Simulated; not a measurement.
# ZrB (Fm-3m): notebook

The runs below take ZrB through single point, equation of state, with PBE.

Program: an electronic-structure code. These are calculated values, not measurements. Logs are shortened: lines on timing, memory, paths and dates and some standing lists are left out, and cuts for length are marked.

**1. Starting point**

Symmetry: Fm-3m, No. 225, cubic system. The conventional cell has a = 4.650 Å, b = 4.650 Å, c = 4.650 Å, α = 90.00°, β = 90.00°, γ = 90.00°. Around Zr (site symmetry m-3m) lie 6 B at 2.33 Å. B (site symmetry m-3m) has 6 Zr at 2.33 Å as nearest neighbours.

**2. Single point, PBE, 11.81 Å³/atom (volume scaled by 0.94)**

File input.yaml:

```yaml
crystal:
  lattice:
    - [0.0, 2.2775377028, 2.2775377028]
    - [2.2775377028, 0.0, 2.2775377028]
    - [2.2775377028, 2.2775377028, 0.0]
  atoms:
    - { symbol: Zr, position: [0.0, 0.0, 0.0] }
    - { symbol: B, position: [0.5, 0.5, 0.5] }
hamiltonian:
  xc: pbe
  pseudopotentials: { kind: paw }
kpoints:
  mp_grid: { grid: [10, 10, 10] }
scf:
  occupations: { method: fermi_dirac, width: 0.05 }
output:
  forces: true
  stress: true
  eigenvalues: true
```

Potentials or basis: built-in PAW.

The run is started by

```console
> dft run input.yaml --threads 2 --pin off --max-ram 5632MiB --backend cpu --events-out ev --progress --plain --runs-dir out
```

Log:

```text
Warning: RAYON_NUM_THREADS=2 ignored (pool sized by the plan → 2); use --threads N
Engine: dft, aarch64-unknown-linux-gnu
Pseudopotentials: kind: paw
Pseudopotential: Zr, paw, valence charge 12, recommended cutoff 420 eV (normal), Zr.paw
Pseudopotential: B, paw, valence charge 3, recommended cutoff 420 eV (normal), B.paw
Functional definition: PBE
  parameter kappa = 0.804
  parameter beta = 0.06672455060314922
  exchange = pbe_x(kappa = kappa, mu = beta*pi^2/3)
  correlation = pbe_c(beta = beta)
Crystal: 2 atoms, lattice volume = 23.628 Å³
Basis set: ecut = 420 eV, 459 PW (Γ), exchange–correlation on 48×48×48 points (8 copies of the dense FFT grid, shifted against one another)
Bands: 12, of which v1, the nominal top of the filled ones, is band 8 counted from 1 (7 counted from 0)
Symmetry: 48 space group operations
Space group: Fm-3m (ITA 225), of the structure as read, at distance tolerance 2.9e-5 Å
k-points: 47 of 1000
Non-local potential: Zr, projectors of the file, l = 0: 3, l = 1: 2, l = 2: 2, l = 3: 2
Non-local potential: B, projectors of the file, l = 0: 2, l = 1: 2, l = 2: 1
PAW form: soft (Blöchl's): semilocal exchange-correlation on the pseudo side does not see the compensation charge
PAW one-centre angular grid: Zr, 590 points (default); XC on 64 Gauss nodes
PAW one-centre angular grid: B, 110 points (default); XC on 64 Gauss nodes
Initial density: superposition of atomic densities (neutral atoms: chi_scale 0, normalization atom), corrected by the library's trained network
Initial wavefunctions: pseudopotential atomic-orbital guess
Functional: x = pbe(κ = 0.804, μ = 0.2195149727645171), c = pbe(β = 0.06672455060314922)
SCF iter   1: F=—  HF=-4339.711308 eV  |F-HF|=—  |Δ(HF+E_count)|=         —  Δρ=5.06e-3  dr2=5.13e-3  ethr=1.77e-3  ⟨swp⟩=5.1  Hψ=2856  notcnv=0
preconditioner: auto → none  [metal: Δε(μ)=0.076 eV  Ē_g=18.604 eV  σ=0.050 eV  W_gap=0.36  n_scr=8 (ndim 8)  ℏωp=27.5 eV  f_vac=0.000  D(μ)=0.85/eV (n_scr^D=8)  sad-step TF]
SCF iter   2: F=—  HF=-4339.710723 eV  |F-HF|=—  |Δ(HF+E_count)|=   5.85e-4  Δρ=3.03e-3  dr2=1.79e-3  ethr=3.42e-5  ⟨swp⟩=1.1  Hψ=947  notcnv=0
SCF iter   3: F=—  HF=-4339.710418 eV  |F-HF|=—  |Δ(HF+E_count)|=   3.05e-4  Δρ=6.79e-4  dr2=1.57e-4  ethr=1.19e-5  ⟨swp⟩=2.0  Hψ=824  notcnv=0
SCF iter   4: F=—  HF=-4339.710373 eV  |F-HF|=—  |Δ(HF+E_count)|=   4.50e-5  Δρ=1.49e-4  dr2=2.69e-6  ethr=1.05e-6  ⟨swp⟩=2.0  Hψ=702  notcnv=0
SCF iter   5: F=—  HF=-4339.710371 eV  |F-HF|=—  |Δ(HF+E_count)|=   1.60e-6  Δρ=3.22e-5  dr2=7.52e-8  ethr=1.80e-8  ⟨swp⟩=2.4  Hψ=851  notcnv=0
SCF iter   6: F=-4339.710371 eV  HF=-4339.710371 eV  |F-HF|=1.04e-9  |Δ(HF+E_count)|=   5.81e-8  Δρ=3.64e-6  dr2=1.99e-9  ethr=5.01e-10  ⟨swp⟩=2.6  Hψ=2056  notcnv=0
SCF 1 converged in 6 iterations: F = -4339.710371 eV  dr2 = 1.99e-9
SCF converged after 6 iterations
Free energy (F): -4339.710371 eV
Harris-Foulkes:  -4339.710371 eV  (|F-HF|=1.04e-9)
Internal energy: -4339.702866 eV  (E = F + TS)
E sigma→0 (E₀):  -4339.706619 eV
Entropy (-TS):   -0.007505 eV (-3.753 meV/atom)
Fermi energy:    15.576566 eV
--- Per-component energies (eV) ---
  E_band       = -24.731553
  E_kinetic    = 393.009873
  E_local      = -531.105600  (includes V_loc(G=0)·N_el)
  E_nonlocal   = 93.200418
  E_hartree    = 169.441702
  E_xc         = -198.246250
  E_vxc        = -235.019155  (∫ρ·V_xc dr)
  E_paw        = -3033.210413  (= ΣΔE_a)
  E_vpaw       = -83.699944  (= ΣTr[D̂ρ^β])
  E_aug_tail   = 0.000022  (compensation charges beyond the density's cutoff)
  E_ewald      = -1232.792618
  E_smearing   = -0.007505  (= −TS)
  E_closure    = 0.000000  (closes the sum)
  Σ components = -4339.710371   (vs F -4339.710371, Δ=0.00e0)
--- Forces (eV/Å), atoms counted from 1 ---
  atom   1  Zr    -0.00000000     0.00000000     0.00000000
  atom   2  B      0.00000000     0.00000000     0.00000000
  max |Σ_I F_I| component: 9.53e-31 eV/Å
--- Stress (GPa, compression-positive) ---
       53.968162       0.000000       0.000000
       -0.000000      53.968162      -0.000000
        0.000000       0.000000      53.968162
  P = ⅓ Tr σ = 53.9682 GPa (539.682 kbar)
--- Band table (eV; the first three rows and the last of 47) ---
  k-point 0: bands = ["-30.9239", "-8.6142", "-8.6142", "-8.6142", "7.1776", "17.5605", "17.5605", "17.5605", "19.5053", "19.5053", "19.5441", "19.5441"]
  k-point 1: bands = ["-30.9090", "-8.7371", "-8.6251", "-8.6251", "7.4741", "16.7580", "17.2505", "17.2505", "18.2877", "18.2877", "19.9506", "21.6493"]
  k-point 2: bands = ["-30.8698", "-9.0471", "-8.6535", "-8.6535", "8.2785", "15.3821", "15.9674", "15.9674", "18.8397", "18.8397", "20.4635", "24.0494"]
  k-point 46: bands = ["-30.7117", "-9.4565", "-9.2555", "-9.0371", "9.8777", "14.5018", "14.8758", "14.8944", "20.2731", "21.8541", "23.0382", "24.3710"]
```

Wall time 0.65 s (2 threads of Arm Neoverse V1, shared host); peak memory 0.28 GiB.

Results:

- Free energy: -4339.7104 eV
- Pressure: 54.0 GPa
- Band gap on the k mesh: none (metal or under the smearing width)

**3. Single point, PBE, 12.07 Å³/atom (volume scaled by 0.96)**

Edit input.yaml of step 2 so:

```diff
@@ -2,5 +2,5 @@
   lattice:
-    - [0.0, 2.2775377028, 2.2775377028]
-    - [2.2775377028, 0.0, 2.2775377028]
-    - [2.2775377028, 2.2775377028, 0.0]
+    - [0.0, 2.2935772291, 2.2935772291]
+    - [2.2935772291, 0.0, 2.2935772291]
+    - [2.2935772291, 2.2935772291, 0.0]
   atoms:
```

Potentials or basis: built-in PAW.

The run is started by

```console
> dft run input.yaml --threads 2 --pin off --max-ram 5632MiB --backend cpu --events-out ev --progress --plain --runs-dir out
```

Run time: 0.64 s. Hardware: 2 threads of Arm Neoverse V1, shared host; peak memory 0.28 GiB.

Results (log left out):

```yaml
Free_energy: -4339.8686 eV
Pressure: 47.0 GPa
Band_gap_on_the_k_mesh: none (metal or under the smearing width)
```

**4. Single point, PBE, 12.32 Å³/atom (volume scaled by 0.98)**

Edit input.yaml of step 3 so:

```diff
@@ -2,5 +2,5 @@
   lattice:
-    - [0.0, 2.2935772291, 2.2935772291]
-    - [2.2935772291, 0.0, 2.2935772291]
-    - [2.2935772291, 2.2935772291, 0.0]
+    - [0.0, 2.309395503, 2.309395503]
+    - [2.309395503, 0.0, 2.309395503]
+    - [2.309395503, 2.309395503, 0.0]
   atoms:
@@ -19 +19,5 @@
   eigenvalues: true
+  write_density: true
+  write_potential: true
+  elf: true
+  volumetric_format: npy
```

The run is started by

```console
> dft run input.yaml --threads 2 --pin off --max-ram 5632MiB --backend cpu --events-out ev --progress --plain --runs-dir out
```

Run time: 0.83 s. Hardware: 2 threads of Arm Neoverse V1, shared host; peak memory 0.29 GiB.

The run converged. Its results:

- Free energy: -4340.0058 eV
- Pressure: 40.5 GPa
- Band gap on the k mesh: none (metal or under the smearing width)

**5. Single point, PBE, 12.57 Å³/atom**

File input.yaml:

```yaml
crystal:
  lattice:
    - [0.0, 2.325, 2.325]
    - [2.325, 0.0, 2.325]
    - [2.325, 2.325, 0.0]
  atoms:
    - { symbol: Zr, position: [0.0, 0.0, 0.0] }
    - { symbol: B, position: [0.5, 0.5, 0.5] }
hamiltonian:
  xc: pbe
  pseudopotentials: { kind: paw }
kpoints:
  mp_grid: { grid: [10, 10, 10] }
scf:
  occupations: { method: fermi_dirac, width: 0.05 }
output:
  forces: true
  stress: true
  eigenvalues: true
```

The run is started by

```console
> dft run input.yaml --threads 2 --pin off --max-ram 5632MiB --backend cpu --events-out ev --progress --plain --runs-dir out
```

Run time: 0.66 s. Hardware: 2 threads of Arm Neoverse V1, shared host; peak memory 0.28 GiB.

Results (log left out):

- Free energy: -4340.1235 eV
- Pressure: 34.6 GPa
- Band gap on the k mesh: none (metal or under the smearing width)

**6. Single point, PBE, 12.82 Å³/atom (volume scaled by 1.02)**

Edit input.yaml of step 5 so:

```diff
@@ -2,5 +2,5 @@
   lattice:
-    - [0.0, 2.325, 2.325]
-    - [2.325, 0.0, 2.325]
-    - [2.325, 2.325, 0.0]
+    - [0.0, 2.3403977997, 2.3403977997]
+    - [2.3403977997, 0.0, 2.3403977997]
+    - [2.3403977997, 2.3403977997, 0.0]
   atoms:
```

Potentials or basis: built-in PAW.

The run is started by

```console
> dft run input.yaml --threads 2 --pin off --max-ram 5632MiB --backend cpu --events-out ev --progress --plain --runs-dir out
```

Wall time 0.66 s (2 threads of Arm Neoverse V1, shared host); peak memory 0.28 GiB.

It converged, with:

- Free energy: -4340.2235 eV
- Pressure: 29.2 GPa
- Band gap on the k mesh: none (metal or under the smearing width)

**7. Single point, PBE, 13.07 Å³/atom (volume scaled by 1.04)**

Edit input.yaml of step 6 so:

```diff
@@ -2,5 +2,5 @@
   lattice:
-    - [0.0, 2.3403977997, 2.3403977997]
-    - [2.3403977997, 0.0, 2.3403977997]
-    - [2.3403977997, 2.3403977997, 0.0]
+    - [0.0, 2.3555956139, 2.3555956139]
+    - [2.3555956139, 0.0, 2.3555956139]
+    - [2.3555956139, 2.3555956139, 0.0]
   atoms:
```

The run is started by

```console
> dft run input.yaml --threads 2 --pin off --max-ram 5632MiB --backend cpu --events-out ev --progress --plain --runs-dir out
```

Wall time 0.66 s (2 threads of Arm Neoverse V1, shared host); peak memory 0.28 GiB.

The run converged. Its results:

```
Free energy            : -4340.3071 eV
Pressure               : 24.2 GPa
Band gap on the k mesh : none (metal or under the smearing width)
```

**8. Single point, PBE, 13.32 Å³/atom (volume scaled by 1.06)**

Edit input.yaml of step 7 so:

```diff
@@ -2,5 +2,5 @@
   lattice:
-    - [0.0, 2.3555956139, 2.3555956139]
-    - [2.3555956139, 0.0, 2.3555956139]
-    - [2.3555956139, 2.3555956139, 0.0]
+    - [0.0, 2.3705998121, 2.3705998121]
+    - [2.3705998121, 0.0, 2.3705998121]
+    - [2.3705998121, 2.3705998121, 0.0]
   atoms:
```

The run is started by

```console
> dft run input.yaml --threads 2 --pin off --max-ram 5632MiB --backend cpu --events-out ev --progress --plain --runs-dir out
```

It took 0.67 s on 2 threads of Arm Neoverse V1, shared host; peak memory 0.28 GiB.

The run converged. Its results:

```yaml
Free_energy: -4340.3757 eV
Pressure: 19.6 GPa
Band_gap_on_the_k_mesh: none (metal or under the smearing width)
```

**9. Equation of state, PBE**

Potentials or basis: built-in PAW.

This step only gathers the single runs of the series.

What came out:

```
Equilibrium volume : outside the volumes run
```

Energy against volume, from the lowest point:
| volume (Å³/atom) | energy (meV/atom) |
| --- | --- |
| 11.814 | 332.67 |
| 12.065 | 253.54 |
| 12.317 | 184.97 |
| 12.568 | 126.10 |
| 12.819 | 76.12 |
| 13.071 | 34.32 |
| 13.322 | 0.00 |
